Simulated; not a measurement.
# CH3GeN: vertical and adiabatic energies of changing the electron count in Python

Wanted for CH3GeN: vertical and adiabatic energies of changing the electron count. SMILES: [CH]1=[N][GeH2]1.

Computed with an electronic-structure code through its Python package. Level of theory: CAM-B3LYP/def2-SVP.

## (1) The system

Bond lengths: C1–N2 1.455 Å, C1–Ge3 1.845 Å, N2–Ge3 1.748 Å, C1–H4 1.066 Å, Ge3–H5 1.566 Å, Ge3–H6 1.573 Å. Angles: C1–N2–Ge3 69.6°, N2–C1–Ge3 62.7°, N2–C1–H4 152.3°, Ge3–C1–H4 145.0°, C1–Ge3–N2 47.7°, C1–Ge3–H5 104.2°, C1–Ge3–H6 104.4°, N2–Ge3–H5 117.2°, N2–Ge3–H6 117.3°, H5–Ge3–H6 124.5°.

The script holds or builds the structure itself.

## (2) The code

File ch3gen_adiabatic.py:

```python
import itertools

import dft as az
from ase.data import atomic_numbers, covalent_radii
import numpy as np

ch3gen = (
    az.Crystal.molecule()
    .atom('C', [0.2085, -1.0033, 0.1233])
    .atom('N', [-1.2057, -0.7587, -0.1155])
    .atom('Ge', [-0.3171, 0.7468, -0.1299])
    .atom('H', [1.0385, -1.65, 0.2961])
    .atom('H', [0.3665, 1.1615, -1.4763])
    .atom('H', [-0.0487, 1.4396, 1.2562])
)

setup = ch3gen.calculation().basis(gaussian='def2-SVP').functional('cam_b3lyp')
symbols = [site.symbol for site in ch3gen.cartesian_sites]
start = np.array([site.position_ang for site in ch3gen.cartesian_sites], dtype=float)
data = setup.relax(force_tolerance=0.01, max_steps=100).run(threads=1, backend='cpu').report
end = np.array(data['positions_ang'])

minimum = az.Crystal.molecule()
for symbol, place in zip(symbols, end):
    minimum = minimum.atom(symbol, place.tolist())
ion = (
    minimum.calculation()
    .basis(gaussian='def2-SVP')
    .functional('cam_b3lyp')
    .charge(1)
    .spin('collinear', total=1)
)
vertical = ion.run(threads=1, backend='cpu').report
settled = ion.relax(force_tolerance=0.01, max_steps=80).run(threads=1, backend='cpu').report
print(f'vertical ionisation energy   {vertical["free_energy_ev"] - data["free_energy_ev"]:.3f} eV')
print(f'adiabatic, no zero point     {settled["free_energy_ev"] - data["free_energy_ev"]:.3f} eV')
print(f'relaxation energy of the ion {vertical["free_energy_ev"] - settled["free_energy_ev"]:.3f} eV')
ionised = np.array(settled['positions_ang'])
radius = [covalent_radii[atomic_numbers[s]] for s in symbols]
span = lambda where, i, j: np.linalg.norm(where[i] - where[j])
bonded = [(i, j) for i, j in itertools.combinations(range(len(symbols)), 2) if min(span(end, i, j), span(ionised, i, j)) < 1.2 * (radius[i] + radius[j])]
print('pair        before    after (A)')
for i, j in bonded:
    print(f'{symbols[i]}{i}-{symbols[j]}{j}'.ljust(10), f'{span(end, i, j):8.4f} {span(ionised, i, j):8.4f}')
for first, second in list(itertools.combinations(bonded, 2)):
    shared = set(first) & set(second)
    if shared and symbols[(j := shared.pop())] != 'H':
        i, k = sorted((set(first) | set(second)) - {j})
        u, v = ionised[i] - ionised[j], ionised[k] - ionised[j]
        angle = np.degrees(np.arccos(np.clip(u @ v / np.linalg.norm(u) / np.linalg.norm(v), -1, 1)))
        print(f'final angle {symbols[i]}{i}-{symbols[j]}{j}-{symbols[k]}{k}: {angle:.2f} deg')
```

## (3) What the engine is handed

The engine receives this input (first run):

```yaml
crystal:
  periodic: [false, false, false]
  atoms:
    - { symbol: C, position_ang: [0.2085, -1.0033, 0.1233] }
    - { symbol: "N", position_ang: [-1.2057, -0.7587, -0.1155] }
    - { symbol: Ge, position_ang: [-0.3171, 0.7468, -0.1299] }
    - { symbol: H, position_ang: [1.0385, -1.65, 0.2961] }
    - { symbol: H, position_ang: [0.3665, 1.1615, -1.4763] }
    - { symbol: H, position_ang: [-0.0487, 1.4396, 1.2562] }
basis:
  gaussian:
    orbitals: def2-SVP
hamiltonian:
  xc: cam_b3lyp
relax:
  f_tol: 0.01
  max_steps: 100
```

## (4) The run

Command:

```bash
$ python ch3gen_adiabatic.py
```

The log of the run:

```text
vertical ionisation energy   8.580 eV
adiabatic, no zero point     8.229 eV
relaxation energy of the ion 0.351 eV
pair        before    after (A)
C0-N1        1.2480   1.2089
C0-Ge2       1.8854   2.0730
C0-H3        1.1013   1.1017
N1-Ge2       1.9762   1.9588
Ge2-H4       1.5203   1.5122
Ge2-H5       1.5203   1.5122
final angle N1-C0-Ge2: 67.45 deg
final angle N1-C0-H3: 147.38 deg
final angle C0-N1-Ge2: 77.80 deg
final angle Ge2-C0-H3: 145.17 deg
final angle C0-Ge2-N1: 34.75 deg
final angle C0-Ge2-H4: 113.90 deg
final angle C0-Ge2-H5: 113.91 deg
final angle N1-Ge2-H4: 110.86 deg
final angle N1-Ge2-H5: 110.86 deg
final angle H4-Ge2-H5: 131.93 deg
```

It took 74 s on 1 thread of Arm Neoverse V2, shared host; peak memory 0.31 GiB.

## (5) What changed from run to run

The engine's inputs for the other runs:

Run 2, against run 1:

```diff
@@ -4,6 +4,6 @@
-    - { symbol: C, position_ang: [0.2085, -1.0033, 0.1233] }
-    - { symbol: "N", position_ang: [-1.2057, -0.7587, -0.1155] }
-    - { symbol: Ge, position_ang: [-0.3171, 0.7468, -0.1299] }
-    - { symbol: H, position_ang: [1.0385, -1.65, 0.2961] }
-    - { symbol: H, position_ang: [0.3665, 1.1615, -1.4763] }
-    - { symbol: H, position_ang: [-0.0487, 1.4396, 1.2562] }
+    - { symbol: C, position_ang: [0.23531373019796709, -1.0802158834170714, 0.12970622305770024] }
+    - { symbol: "N", position_ang: [-0.9764288605551554, -0.8601437849219284, -0.07225475053642723] }
+    - { symbol: Ge, position_ang: [0.1103081875965936, 0.7904037553288314, -0.06974467795684758] }
+    - { symbol: H, position_ang: [0.8230389184676505, -1.9945653112337676, 0.3067788941415587] }
+    - { symbol: H, position_ang: [0.11758433079471454, 1.4155716574358745, -1.4555864939190428] }
+    - { symbol: H, position_ang: [-0.2678163065017704, 1.664849566808061, 1.1150008052130589] }
@@ -15,3 +15,4 @@
-relax:
-  f_tol: 0.01
-  max_steps: 100
+magnetization:
+  spin_polarized: true
+  initial_magnetization: 1.0
+total_charge: 1.0
```

Run 3, against run 1:

```diff
@@ -4,6 +4,6 @@
-    - { symbol: C, position_ang: [0.2085, -1.0033, 0.1233] }
-    - { symbol: "N", position_ang: [-1.2057, -0.7587, -0.1155] }
-    - { symbol: Ge, position_ang: [-0.3171, 0.7468, -0.1299] }
-    - { symbol: H, position_ang: [1.0385, -1.65, 0.2961] }
-    - { symbol: H, position_ang: [0.3665, 1.1615, -1.4763] }
-    - { symbol: H, position_ang: [-0.0487, 1.4396, 1.2562] }
+    - { symbol: C, position_ang: [0.23531373019796709, -1.0802158834170714, 0.12970622305770024] }
+    - { symbol: "N", position_ang: [-0.9764288605551554, -0.8601437849219284, -0.07225475053642723] }
+    - { symbol: Ge, position_ang: [0.1103081875965936, 0.7904037553288314, -0.06974467795684758] }
+    - { symbol: H, position_ang: [0.8230389184676505, -1.9945653112337676, 0.3067788941415587] }
+    - { symbol: H, position_ang: [0.11758433079471454, 1.4155716574358745, -1.4555864939190428] }
+    - { symbol: H, position_ang: [-0.2678163065017704, 1.664849566808061, 1.1150008052130589] }
@@ -14,0 +15,4 @@
+magnetization:
+  spin_polarized: true
+  initial_magnetization: 1.0
+total_charge: 1.0
@@ -17 +21 @@
-  max_steps: 100
+  max_steps: 80
```

## (6) What each run gave

The 3 runs, in the order started:

```
run   kind of run             system  unpaired or total moment  energy (eV)  <S²>  SCF cycles in all  CPU time (s)
  1    relaxation             CH3GeN                   not set  -59084.4032  0.00                 96            29
  2  single point  CH3GeN, charge +1                         1  -59075.8236  0.76                 21           3.6
  3    relaxation  CH3GeN, charge +1                         1  -59076.1746  0.76                 94            41
```

Totals carry meaning only in balanced differences at one level of theory.

## (7) The relaxation of run 1, step by step

Relaxation path:

| step | E - E(step 1) (eV) | largest force component (eV/Å) |
| --- | --- | --- |
| 1 | 0.0000 | 6.6108 |
| 2 | -1.4743 | 2.9216 |
| 3 | -1.8513 | 4.3457 |
| 4 | -1.9690 | 1.0208 |
| 5 | -1.9979 | 0.1699 |
| 6 | -2.0003 | 0.1405 |
| 7 | -2.0009 | 0.1014 |
| 8 | -2.0014 | 0.0749 |
| 9 | -2.0017 | 0.0422 |
| 10 | -2.0018 | 0.0077 |

Step 1 is the start.

Before: Bond lengths: C1–N2 1.455 Å, C1–Ge3 1.845 Å, N2–Ge3 1.748 Å, C1–H4 1.066 Å, Ge3–H5 1.566 Å, Ge3–H6 1.573 Å. Angles: C1–N2–Ge3 69.6°, N2–C1–Ge3 62.7°, N2–C1–H4 152.3°, Ge3–C1–H4 145.0°, C1–Ge3–N2 47.7°, C1–Ge3–H5 104.2°, C1–Ge3–H6 104.4°, N2–Ge3–H5 117.2°, N2–Ge3–H6 117.3°, H5–Ge3–H6 124.5°.

After: Bond lengths: C1–N2 1.248 Å, C1–Ge3 1.885 Å, N2–Ge3 1.976 Å, C1–H4 1.101 Å, Ge3–H5 1.520 Å, Ge3–H6 1.520 Å. Angles: C1–N2–Ge3 67.2°, N2–C1–Ge3 75.1°, N2–C1–H4 133.7°, Ge3–C1–H4 151.2°, C1–Ge3–N2 37.6°, C1–Ge3–H5 120.3°, C1–Ge3–H6 120.3°, N2–Ge3–H5 110.2°, N2–Ge3–H6 110.2°, H5–Ge3–H6 118.4°.

## (8) The relaxation of run 3, step by step

Step by step:

| step | energy from step 1 (eV) | largest force component (eV/Å) |
| --- | --- | --- |
| 1 | 0.0000 | 2.8592 |
| 2 | -0.2274 | 1.6205 |
| 3 | -0.3093 | 0.7268 |
| 4 | -0.3356 | 0.3785 |
| 5 | -0.3480 | 0.2771 |
| 6 | -0.3500 | 0.0972 |
| 7 | -0.3508 | 0.0544 |
| 8 | -0.3511 | 0.0120 |
| 9 | -0.3511 | 0.0062 |

Step 1 is the start.

Before: Bond lengths: C1–N2 1.248 Å, C1–Ge3 1.885 Å, N2–Ge3 1.976 Å, C1–H4 1.101 Å, Ge3–H5 1.520 Å, Ge3–H6 1.520 Å. Angles: C1–N2–Ge3 67.2°, N2–C1–Ge3 75.1°, N2–C1–H4 133.7°, Ge3–C1–H4 151.2°, C1–Ge3–N2 37.6°, C1–Ge3–H5 120.3°, C1–Ge3–H6 120.3°, N2–Ge3–H5 110.2°, N2–Ge3–H6 110.2°, H5–Ge3–H6 118.4°.

After: Bond lengths: C1–N2 1.209 Å, C1–Ge3 2.073 Å, N2–Ge3 1.959 Å, C1–H4 1.102 Å, Ge3–H5 1.512 Å, Ge3–H6 1.512 Å. Angles: C1–N2–Ge3 77.8°, N2–C1–Ge3 67.5°, N2–C1–H4 147.4°, Ge3–C1–H4 145.2°, C1–Ge3–N2 34.7°, C1–Ge3–H5 113.9°, C1–Ge3–H6 113.9°, N2–Ge3–H5 110.9°, N2–Ge3–H6 110.9°, H5–Ge3–H6 131.9°.

## (9) Summary of results

| quantity | value |
| --- | --- |
| vertical ionisation energy | 8.580 eV |
| adiabatic ionisation energy, no zero point | 8.229 eV |
| runs compared | 3 |

What this shows: The ionisation energy is a difference of two total energies at the neutral geometry; letting the ion relax lowers it by 0.35 eV. In CPU time, run 3 cost about 11 times as much as run 2. Run 1: The relaxation took 9 moves; the largest shift is 0.434 Å, of atom 3 (Ge). Run 3: After 8 moves the largest shift is 0.170 Å, of atom 3 (Ge). The energies are electronic: no zero-point or thermal terms, and the basis set is short of its limit. The product may relax into another structure. Each relaxation finds its nearest minimum, which needn't be the lowest.
